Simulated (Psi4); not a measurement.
# A workflow on C2H6Ga (SMILES C[Ga]C)

Aim: a series of 10 runs (UM06-2X/def2-SVP) of C2H6Ga. 

The calculation is run with Psi4 1.11.

**1. Starting point**

The species is C2H6Ga (9 atoms), meant as a doublet with charge 0. As SMILES, `C[Ga]C`. The coordinates come from a PBE0-D4/def2-TZVP relaxation.

Bond lengths: C1–Ga2 1.998 Å, Ga2–C3 1.998 Å, C1–H4 1.095 Å, C1–H5 1.095 Å, C1–H6 1.089 Å, C3–H7 1.089 Å, C3–H8 1.095 Å, C3–H9 1.095 Å. Some angles: C1–Ga2–C3 118.1°, Ga2–C1–H4 108.6°, Ga2–C1–H5 108.9°, Ga2–C1–H6 113.3°, Ga2–C3–H7 113.3°, Ga2–C3–H8 108.8°, Ga2–C3–H9 108.7°, H4–C1–H5 107.9°, H4–C1–H6 109.0°, H5–C1–H6 109.1°.

**2. A single-point energy at UM06-2X/def2-SVP (density fitting) (run 1)**

The input, c2h6ga.inp:

```
memory 1.6 GB

molecule mol {
  0 2
  C     -1.246620     1.163020     0.175280
  Ga     0.456630     0.385560     0.873010
  C      1.273950    -1.139610    -0.126050
  H     -2.014290     0.382510     0.177460
  H     -1.092470     1.479700    -0.861100
  H     -1.602690     2.011340     0.758180
  H      2.201980    -1.496820     0.318200
  H      1.469380    -0.822030    -1.155250
  H      0.554120    -1.963680    -0.159730
  symmetry c1
}

set {
  basis     def2-SVP
  reference uks
}

e, wfn = energy('m06-2x', return_wfn=True)
print_variables()
```

Command:

```console
$ psi4 -n 1 c2h6ga.inp c2h6ga.out
```

c2h6ga.out:

```text
[...]
  Running in c1 symmetry.
[...]
  Nuclear repulsion =  167.444230096275078
[...]
  Multiplicity = 2
[...]
  Nalpha       = 25
  Nbeta        = 24
[...]
    Number of basis functions: 90
[...]
   @DF-UKS iter   1: -2002.67703098182687   -2.63756e+00   2.67440e-02 ADIIS/DIIS
[...]
   @DF-UKS iter   9: -2004.28035358207330   -9.67650e-08   7.68489e-07 DIIS
[...]
   @S^2 Observed:                7.525732746E-01
[...]
    Orbital Energies [Eh]
    ---------------------
    Alpha Occupied:
       1A   -374.678557     2A    -46.589328     3A    -41.358552
       4A    -41.357046     5A    -41.355179     6A    -10.527254
       7A    -10.527223     8A     -5.739620     9A     -4.017174
      10A     -4.011454    11A     -4.006286    12A     -0.981374
      13A     -0.978616    14A     -0.975091    15A     -0.973533
      16A     -0.970656    17A     -0.761587    18A     -0.748040
      19A     -0.462076    20A     -0.459406    21A     -0.450493
      22A     -0.449739    23A     -0.444315    24A     -0.327747
      25A     -0.212778
    Alpha Virtual:
[...]
  @DF-UKS Final Energy: -2004.28035358207330
   => Energetics <=
    Nuclear Repulsion Energy =            167.4442300962750778
    One-Electron Energy =               -3123.9798452566978995
    Two-Electron Energy =                 993.9579687286241096
    DFT Exchange-Correlation Energy =     -41.7027071502746196
    Empirical Dispersion Energy =           0.0000000000000000
    VV10 Nonlocal Energy =                  0.0000000000000000
    Total Energy =                      -2004.2803535820733032
[...]
 Multipole Moments:
 ------------------------------------------------------------------------------------
     Multipole            Electronic (a.u.)      Nuclear  (a.u.)        Total (a.u.)
 ------------------------------------------------------------------------------------
 L = 1.  Multiply by 2.5417464519 to convert [e a0] to [Debye]
 Dipole X            :          3.0599006           -3.1510361           -0.0911356
 Dipole Y            :          2.5837447           -2.6608883           -0.0771437
 Dipole Z            :          5.8479873           -6.0217799           -0.1737927
 Magnitude           :                                                    0.2108571
[...]
```

It took 11 s on 1 thread of AMD EPYC 9R45 (Zen 5), shared host; peak memory 1.2 GiB.

**3. The distorted shape: the energy at UM06-2X/def2-SVP (density fitting) (run 2)**

The input, calc.inp:

```
memory 1.6 GB

molecule mol {
  0 2
  C     -1.217311     1.210648     0.020929
  Ga     0.485939     0.433188     0.718659
  C      1.303259    -1.091982    -0.280401
  H     -1.984981     0.430138     0.023109
  H     -1.063161     1.527328    -1.015451
  H     -1.573381     2.058968     0.603829
  H      2.231289    -1.449192     0.163849
  H      1.469380    -0.822030    -1.155250
  H      0.583429    -1.916052    -0.314081
  symmetry c1
}

set basis def2-SVP
set reference uks

set reference uhf
set stability_analysis follow
set max_attempts 5
energy('scf')
set reference uks
set stability_analysis none
set guess read
set guess_mix false

e_tot = energy('m06-2x')
```

Command:

```console
$ psi4 -n 1 calc.inp calc.out
```

calc.out:

```text
[...]
  Running in c1 symmetry.
[...]
  Nuclear repulsion =  168.299359750113496
[...]
  Multiplicity = 2
[...]
  Nalpha       = 25
  Nbeta        = 24
[...]
    Number of basis functions: 90
[...]
   @DF-UHF iter   1: -2000.74726637714980   -3.42684e+00   2.46254e-02 DIIS/ADIIS
[...]
   @DF-UKS iter   7: -2004.25497386433835   -7.36918e-09   2.18049e-07 DIIS
[...]
   @S^2 Observed:                7.525454062E-01
[...]
    Orbital Energies [Eh]
    ---------------------
    Alpha Occupied:
       1A   -374.678231     2A    -46.589027     3A    -41.358254
       4A    -41.356742     5A    -41.354873     6A    -10.527032
       7A    -10.511325     8A     -5.739323     9A     -4.016896
      10A     -4.011156    11A     -4.005965    12A     -0.981112
      13A     -0.978338    14A     -0.974806    15A     -0.973277
      16A     -0.970322    17A     -0.777138    18A     -0.752821
      19A     -0.479216    20A     -0.461164    21A     -0.454504
      22A     -0.449574    23A     -0.444682    24A     -0.327444
      25A     -0.212354
    Alpha Virtual:
[...]
  @DF-UKS Final Energy: -2004.25497386433835
   => Energetics <=
    Nuclear Repulsion Energy =            168.2993597501134957
    One-Electron Energy =               -3125.5688840118577900
    Two-Electron Energy =                 994.7474202600546960
    DFT Exchange-Correlation Energy =     -41.7328698626488119
    Empirical Dispersion Energy =           0.0000000000000000
    VV10 Nonlocal Energy =                  0.0000000000000000
    Total Energy =                      -2004.2549738643383535
[...]
 Multipole Moments:
 ------------------------------------------------------------------------------------
     Multipole            Electronic (a.u.)      Nuclear  (a.u.)        Total (a.u.)
 ------------------------------------------------------------------------------------
 L = 1.  Multiply by 2.5417464519 to convert [e a0] to [Debye]
 Dipole X            :          3.0947178           -3.1787867           -0.0840688
 Dipole Y            :          2.6272810           -2.7059838           -0.0787028
 Dipole Z            :          5.6833073           -5.8756363           -0.1923290
 Magnitude           :                                                    0.2241699
[...]
```

Run time: 11 s. Hardware: 1 thread of AMD EPYC 9R45 (Zen 5), shared host; peak memory 1.2 GiB.

Runs 3 to 7 aren't shown in full; the table further down has their settings and results.

**4. The distorted shape: a single-point energy at UM06-2X/def2-SVP (density fitting) (run 8)**

The input, c2h6ga.inp:

```
memory 1600 mb

molecule {
  0 2
  C     -1.637478     0.527863     2.233670
  Ga     0.065772    -0.249597     2.931400
  C      0.883092    -1.774767     1.932340
  H     -2.405148    -0.252647     2.235850
  H     -1.483328     0.844543     1.197290
  H     -1.993548     1.376183     2.816570
  H      1.811122    -2.131977     2.376590
  H      1.469380    -0.822030    -1.155250
  H      0.163262    -2.598837     1.898660
  units angstrom
  symmetry c1
}

set basis def2-SVP
set reference uks

set reference uhf
set stability_analysis follow
set max_attempts 5
energy('scf')
set reference uks
set stability_analysis none
set guess read
set guess_mix false

e, wfn = energy('m06-2x', return_wfn=True)
```

Command:

```console
$ psi4 c2h6ga.inp c2h6ga.out -n 1
```

c2h6ga.out:

```text
Psi4 1.11 release

   => Loading Basis Set <=

    Name: DEF2-SVP
    Role: ORBITAL
    Keyword: BASIS

         ---------------------------------------------------------
                                   SCF
                              UHF Reference
                        1 Threads,   1525 MiB Core
         ---------------------------------------------------------

  ==> Geometry <==

    Molecular point group: c1
    Full point group: C1

    Geometry (in Angstrom), charge = 0, multiplicity = 2:

[... 95 lines left out ...]
   @DF-UHF iter   1: -1999.89178526867499   -3.06217e+00   2.58244e-02 DIIS/ADIIS
[... 2 lines left out ...]
   @DF-UHF iter   4: -2001.56228285231873    1.65731e-01   3.74817e-03 DIIS/ADIIS
[... 2 lines left out ...]
   @DF-UHF iter   7: -2001.88164981377395   -2.08347e-02   7.45312e-04 DIIS/ADIIS
[... 3 lines left out ...]
   @DF-UHF iter  91: -2001.87023502835518   -3.72974e-04   1.23838e-04 DIIS/ADIIS
[... 2 lines left out ...]
   @DF-UHF iter  94: -2001.87047673332108   -2.78612e-05   1.18445e-04 DIIS/ADIIS
[... 2 lines left out ...]
   @DF-UHF iter  97: -2001.87023506536138   -2.20529e-04   1.36539e-04 DIIS/ADIIS
[... 2 lines left out ...]
   @DF-UHF iter 100: -2001.87022287954255   -8.91691e-04   9.49156e-05 DIIS
[... 1 line left out ...]
PsiException: Could not converge SCF iterations in 100 iterations.

  Failed to converge.

psi4.driver.p4util.exceptions.SCFConvergenceError: Could not converge SCF iterations in 100 iterations.

Printing out the relevant lines from the Psithon --> Python processed input file:
    core.set_global_option("BASIS", "def2-SVP")
    core.set_global_option("REFERENCE", "uks")
    core.set_global_option("REFERENCE", "uhf")
    core.set_global_option("STABILITY_ANALYSIS", "follow")
    core.set_global_option("MAX_ATTEMPTS", 5)
--> energy('scf')
    core.set_global_option("REFERENCE", "uks")
    core.set_global_option("STABILITY_ANALYSIS", "none")
    core.set_global_option("GUESS", "read")
    core.set_global_option("GUESS_MIX", "false")
    e, wfn = energy('m06-2x', return_wfn=True)

!-------------------------------------------------------!
!                                                       !
!  Could not converge SCF iterations in 100 iterations. !
!                                                       !
!-------------------------------------------------------!

    Psi4 run time: 0:00:03.82
```

It took 4.5 s on 1 thread of AMD EPYC 9R45 (Zen 5), shared host; peak memory 0.24 GiB.

The iterations ended before the threshold was met.

Run 9 isn't shown in full; the table further down has it.

**5. The distorted shape: the energy at UM06-2X/def2-SVP (density fitting) (run 10)**

c2h6ga.inp: that of step 4 with these lines changed.

```diff
@@ -19,2 +19,5 @@
 set reference uks
+set d_convergence 1e-06
+set maxiter 150
+set orbital_optimizer_package ooo
```

Command:

```console
$ psi4 c2h6ga.inp c2h6ga.out -n 1
```

c2h6ga.out:

```text
Psi4 1.11 release

   => Loading Basis Set <=

    Name: DEF2-SVP
    Role: ORBITAL
    Keyword: BASIS

         ---------------------------------------------------------
                                   SCF
                              UHF Reference
                        1 Threads,   1525 MiB Core
         ---------------------------------------------------------

  ==> Geometry <==

    Molecular point group: c1
    Full point group: C1

    Geometry (in Angstrom), charge = 0, multiplicity = 2:

[... 96 lines left out ...]
   @DF-UHF iter   2: -1999.89178526867954    0.00000e+00   5.39318e-02 EDIIS+DIIS
[... 5 lines left out ...]
   @DF-UHF iter   8: -2001.87570067773959    0.00000e+00   3.32903e-04 ADIIS+DIIS
[... 6 lines left out ...]
   @DF-UHF iter  37: -2001.99960398776875   -5.41989e-05   3.75511e-05 DIIS
[... 5 lines left out ...]
  Energy and wave function converged.
[... 52 lines left out ...]
    Final Occupation by Irrep:
[... 37 lines left out ...]
 Dipole X            :          2.6359990           -2.7809614           -0.1449624
[... 181 lines left out ...]
   @DF-UKS iter   1: -2003.55358213900422   -1.18047e+00   5.19189e-03 EDIIS+DIIS
[... 5 lines left out ...]
   @DF-UKS iter   7: -2004.09866754674999    0.00000e+00   1.28475e-02 EDIIS+DIIS
[... 7 lines left out ...]
   @DF-UKS iter 149: -2004.09866754674999    0.00000e+00   2.59747e-04 ODA
[... 1 line left out ...]
RuntimeError:
Fatal Error: SCF did not converge and FAIL_ON_MAXITER is set to true.

Printing out the relevant lines from the Psithon --> Python processed input file:
    energy('scf')
    core.set_global_option("REFERENCE", "uks")
    core.set_global_option("STABILITY_ANALYSIS", "none")
    core.set_global_option("GUESS", "read")
    core.set_global_option("GUESS_MIX", "false")
--> e, wfn = energy('m06-2x', return_wfn=True)

!----------------------------------------------------------------------------------!
!                                                                                  !
! Fatal Error: SCF did not converge and FAIL_ON_MAXITER is set to true.            !
!                                                                                  !
!----------------------------------------------------------------------------------!

    Psi4 run time: 0:04:16.49
```

Wall time 4.3 min (1 thread of AMD EPYC 9R45 (Zen 5), shared host); peak memory 1.1 GiB.

No converged result was reached.

**6. All runs side by side**

```
run                start  level shift  density convergence threshold       partner    energy (Eh)  dipole moment (D)  HOMO energy (eV)  LUMO energy (eV)  wall time
  1                    –            –                              –          base   -2004.280354               0.54             -5.79             -2.10       11 s
  2  stable UHF solution            –                              –  C3–H8 0.93 Å   -2004.254974               0.57             -5.78             -2.09       11 s
  3  stable UHF solution            –                              –  C3–H8 1.26 Å   -2004.269088               0.47             -5.81             -2.12       11 s
  4  stable UHF solution            –                              –  C3–H8 1.42 Å   -2004.244347               0.41             -5.85             -2.15       11 s
  5  stable UHF solution            –                              –  C3–H8 1.64 Å   -2004.206568               0.42             -5.91             -2.21       12 s
  6  stable UHF solution            –                              –  C3–H8 1.97 Å   -2004.155858               0.83             -6.06             -2.28       19 s
  7  stable UHF solution            –                              –  C3–H8 2.41 Å   -2004.123819               1.18             -6.32             -2.15       15 s
  8  stable UHF solution            –                              –  C3–H8 3.28 Å  not converged                  –                 –                 –      4.5 s
  9  stable UHF solution          0.3                          1e-06  C3–H8 3.28 Å  not converged                  –                 –                 –    2.2 min
 10  stable UHF solution            –                          1e-06  C3–H8 3.28 Å  not converged                  –                 –                 –    4.3 min
```

**7. Outcome**

| quantity | value |
| --- | --- |
| distorted shape, run 7: total energy | -2004.12382 Eh |
| distorted shape, run 7: dipole moment | 1.18 D |
| distorted shape, run 7: HOMO energy (highest over α and β) | -6.32 eV |
| distorted shape, run 7: LUMO energy (lowest over α and β) | -2.15 eV |
| distorted shape, run 7: ⟨S²⟩ | 1.253 |
| energy change with the C3–H8 bond stretched from 1.095 to 1.259 Å | 0.307 eV |
| energy change with the C3–H8 bond shortened from 1.095 to 0.931 Å | 0.691 eV |
| energy change with the C3–H8 bond stretched from 1.095 to 1.970 Å | 3.388 eV |
| energy change with the C3–H8 bond stretched from 1.095 to 1.642 Å | 2.008 eV |
| energy change with the C3–H8 bond stretched from 1.095 to 1.423 Å | 0.980 eV |
| energy change with the C3–H8 bond stretched from 1.095 to 2.408 Å | 4.260 eV |

With the C3–H8 bond stretched from 1.095 to 1.259 Å the energy rises by 0.31 eV (29.6 kJ/mol). The first shape isn't relaxed at this level, so the change isn't measured from a minimum. With the C3–H8 bond shortened from 1.095 to 0.931 Å the energy rises by 0.69 eV (66.6 kJ/mol). With the C3–H8 bond stretched from 1.095 to 1.970 Å the energy rises by 3.39 eV (78 kcal/mol). With the C3–H8 bond stretched from 1.095 to 1.642 Å the energy rises by 2.01 eV (46 kcal/mol). With the C3–H8 bond stretched from 1.095 to 1.423 Å the energy rises by 0.98 eV (94.5 kJ/mol). With the C3–H8 bond stretched from 1.095 to 2.408 Å the energy rises by 4.26 eV (411 kJ/mol). The lowest energy is that of run 1; the highest lies 4.260 eV above it. Spin contamination of the reference: run 7 ⟨S²⟩ = 1.25. All runs together took 8.1 min, the longest 4.3 min. 3 of the 10 runs did not end normally.
